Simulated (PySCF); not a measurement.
# One shape, several levels: CH3AlClFSSi (SMILES F[SiH]1C[S][Al]1[Cl])

We compute a comparison of 4 runs (HF/STO-3G, B3LYP/6-31G*, M06-2X/6-31G**) of CH3AlClFSSi. The job is set up through a Python script.

The results are computed with PySCF 2.14.0.

## (1) The structure to begin with

CH3AlClFSSi: 9 atoms, total charge 0, spin state singlet. As SMILES, `F[SiH]1C[S][Al]1[Cl]`. The coordinates come from a PBE0-D4/def2-TZVP relaxation.

Bond lengths: F1–Si2 1.604 Å, Si2–C3 1.901 Å, C3–S4 1.841 Å, Si2–Al5 2.401 Å, S4–Al5 2.190 Å, Al5–Cl6 2.086 Å, Si2–H7 1.489 Å, C3–H8 1.092 Å, C3–H9 1.090 Å. Some angles: F1–Si2–C3 113.3°, F1–Si2–Al5 126.5°, C3–Si2–Al5 81.9°, Si2–C3–S4 104.8°, C3–S4–Al5 89.3°, Si2–Al5–S4 80.3°, Si2–Al5–Cl6 151.0°, S4–Al5–Cl6 128.6°, F1–Si2–H7 106.6°, C3–Si2–H7 109.7°.

## (2) Energy and gradient at HF/STO-3G (run 1)

input.py reads:

```python
import pyscf.grad
from pyscf import gto, scf

mol = gto.Mole()
mol.atom = '''
F    0.991600  -1.744000  -1.445300
Si   0.847600  -0.405900  -0.571800
C   -0.123800  -0.661600   1.041700
S   -1.119700   0.874700   1.238600
Al  -0.781300   1.331300  -0.876500
Cl  -1.687400   2.795200  -2.053600
H    2.231200   0.048300  -0.259600
H    0.523800  -0.763100   1.914700
H   -0.793400  -1.521000   0.994800
'''
mol.verbose = 4
mol.charge = 0
mol.basis = 'sto-3g'
mol.max_memory = 1860
mol.build()

mf = scf.RHF(mol)
mf.conv_tol = 1e-10
mf.kernel()
if not mf.converged:
    mf = mf.newton().run(mf.mo_coeff, mf.mo_occ)

e_final = mf.e_tot
print('Final energy', e_final)
grad = mf.Gradients().kernel()
mf.analyze()
```

Command:

```console
$ OMP_NUM_THREADS=1 python input.py
```

What it wrote:

```text
PySCF version 2.14.0

[... 83 lines left out ...]
Two-electron Coulomb Energy =         1173.932178296131042
[... 11 lines left out ...]
MO #9   energy= -7.74979910901381  occ= 2
[... 9 lines left out ...]
MO #19  energy= -4.00225453907856  occ= 2
[... 9 lines left out ...]
MO #29  energy= -0.498033770512498 occ= 2
[... 9 lines left out ...]
MO #39  energy= -0.23668128732089  occ= 2
[... 9 lines left out ...]
MO #49  energy= 0.753775904754367  occ= 0
[... 61 lines left out ...]
Dipole moment(X, Y, Z, Debye):  1.42676, -0.87547, -0.46993
```

Run time: 4.2 s. Hardware: 1 thread of Intel Xeon at 2.70GHz, shared host; peak memory 0.12 GiB.

## (3) Energy and gradient at B3LYP/6-31G(d) (spherical functions) (run 2)

input.py reads:

```python
from pyscf import gto, dft

mol = gto.M(
    atom=[
    ('F', (0.991600, -1.744000, -1.445300)),
    ('Si', (0.847600, -0.405900, -0.571800)),
    ('C', (-0.123800, -0.661600, 1.041700)),
    ('S', (-1.119700, 0.874700, 1.238600)),
    ('Al', (-0.781300, 1.331300, -0.876500)),
    ('Cl', (-1.687400, 2.795200, -2.053600)),
    ('H', (2.231200, 0.048300, -0.259600)),
    ('H', (0.523800, -0.763100, 1.914700)),
    ('H', (-0.793400, -1.521000, 0.994800)),
],
    max_memory=1860,
    verbose=3,
    basis='6-31g*',
    charge=0,
)

myscf = dft.RKS(mol)
myscf.xc = 'b3lyp'
myscf.conv_tol = 1e-10
myscf.grids.level = 5
myscf.kernel()
if not myscf.converged:
    myscf = myscf.newton().run(myscf.mo_coeff, myscf.mo_occ)

e_tot = myscf.e_tot
print('E = %.10f Eh' % e_tot)
grad = myscf.nuc_grad_method().kernel()
dip = myscf.dip_moment()
pop, q = myscf.mulliken_pop()
```

Command:

```console
$ OMP_NUM_THREADS=1 python input.py
```

What it wrote:

```text
converged SCF energy = -1530.21689624763
[... 9 lines left out ...]
Dipole moment(X, Y, Z, Debye):  0.95921, -0.80815,  0.28186
[... 116 lines left out ...]
charge of    8H =      0.21082
```

Run time: 69 s. Hardware: 1 thread of Intel Xeon at 2.70GHz, shared host; peak memory 1.1 GiB.

Run 3 isn't shown in full; the table further down has it.

## (4) Energy and forces at M06-2X/6-31G(d,p) (spherical functions) (run 4)

input.py reads:

```python
from pyscf import gto, dft

molecule = gto.Mole()
molecule.atom = '''
F      1.873852    -3.295682    -2.731221
Si     1.601732    -0.767040    -1.080545
C     -0.233948    -1.250243     1.968528
S     -2.115926     1.652943     2.340615
Al    -1.476443     2.515792    -1.656345
Cl    -3.188724     5.282162    -3.880742
H      4.216357     0.091274    -0.490573
H      0.989839    -1.442050     3.618259
H     -1.499309    -2.874273     1.879900
'''
molecule.charge = 0
molecule.basis = '6-31g**'
molecule.max_memory = 1860
molecule.verbose = 4
molecule.unit = 'bohr'
molecule.build()

ks = dft.RKS(molecule, xc='m06-2x')
ks.grids.level = 5
ks.conv_tol = 1e-10
ks.kernel()
if not ks.converged:
    ks = ks.newton().run(ks.mo_coeff, ks.mo_occ)

e_final = ks.e_tot
print('E = %.10f Eh' % e_final)
grad = ks.nuc_grad_method().kernel()
ks.analyze()
```

Command:

```console
$ OMP_NUM_THREADS=1 python input.py
```

What it wrote:

```text
PySCF version 2.14.0

[... 112 lines left out ...]
MO #10  energy= -7.52580293728082  occ= 2
[... 20 lines left out ...]
MO #31  energy= -0.510720272941932 occ= 2
[... 20 lines left out ...]
MO #52  energy= 0.217292533913086  occ= 0
[... 20 lines left out ...]
MO #73  energy= 0.705506836323492  occ= 0
[... 20 lines left out ...]
MO #94  energy= 1.41121481263238   occ= 0
[... 20 lines left out ...]
MO #115 energy= 3.39991609012038   occ= 0
[... 127 lines left out ...]
Dipole moment(X, Y, Z, Debye):  1.06455, -0.75537,  0.13381
```

Wall time 1.7 min (1 thread of Intel Xeon at 2.70GHz, shared host); peak memory 1.2 GiB.

## (5) The series

| run | level | integration grid | Cartesian functions | energy (Eh) | dipole moment (D) | HOMO energy (eV) | LUMO energy (eV) | wall time |
| --- | --- | --- | --- | --- | --- | --- | --- | --- |
| 1 | HF/STO-3G | – | no | -1509.718405 | 1.74 | -6.44 | 6.69 | 4.2 s |
| 2 | B3LYP/6-31G* (spherical functions) | 5 | no | -1530.216896 | 1.29 | -7.12 | -1.95 | 69 s |
| 3 | B3LYP/6-31G* (Cartesian functions) | 5 | yes | -1530.228045 | 1.28 | -7.12 | -1.95 | 72 s |
| 4 | M06-2X/6-31G** (spherical functions) | 5 | no | -1530.020428 | 1.31 | -8.43 | -1.14 | 1.7 min |

## (6) Summary of results

```
                       quantity           value
            run 4: total energy  -1530.02043 Eh
           run 4: dipole moment          1.31 D
             run 4: HOMO energy        -8.43 eV
             run 4: LUMO energy        -1.14 eV
           run 4: HOMO–LUMO gap         7.29 eV
run 4: largest force on an atom      0.378 eV/Å
```

**Reading.** The dipole moment (its size) runs from 1.28 D (B3LYP/6-31G*) to 1.74 D (HF/STO-3G). The two ends differ in method and basis. The HOMO–LUMO gap runs from 5.17 eV (B3LYP/6-31G*) to 13.13 eV (HF/STO-3G). Totals of different functionals can't be ranked against each other. In run 1 the basis is minimal, so the values are rough. All runs together took 4.2 min, the longest 1.7 min.
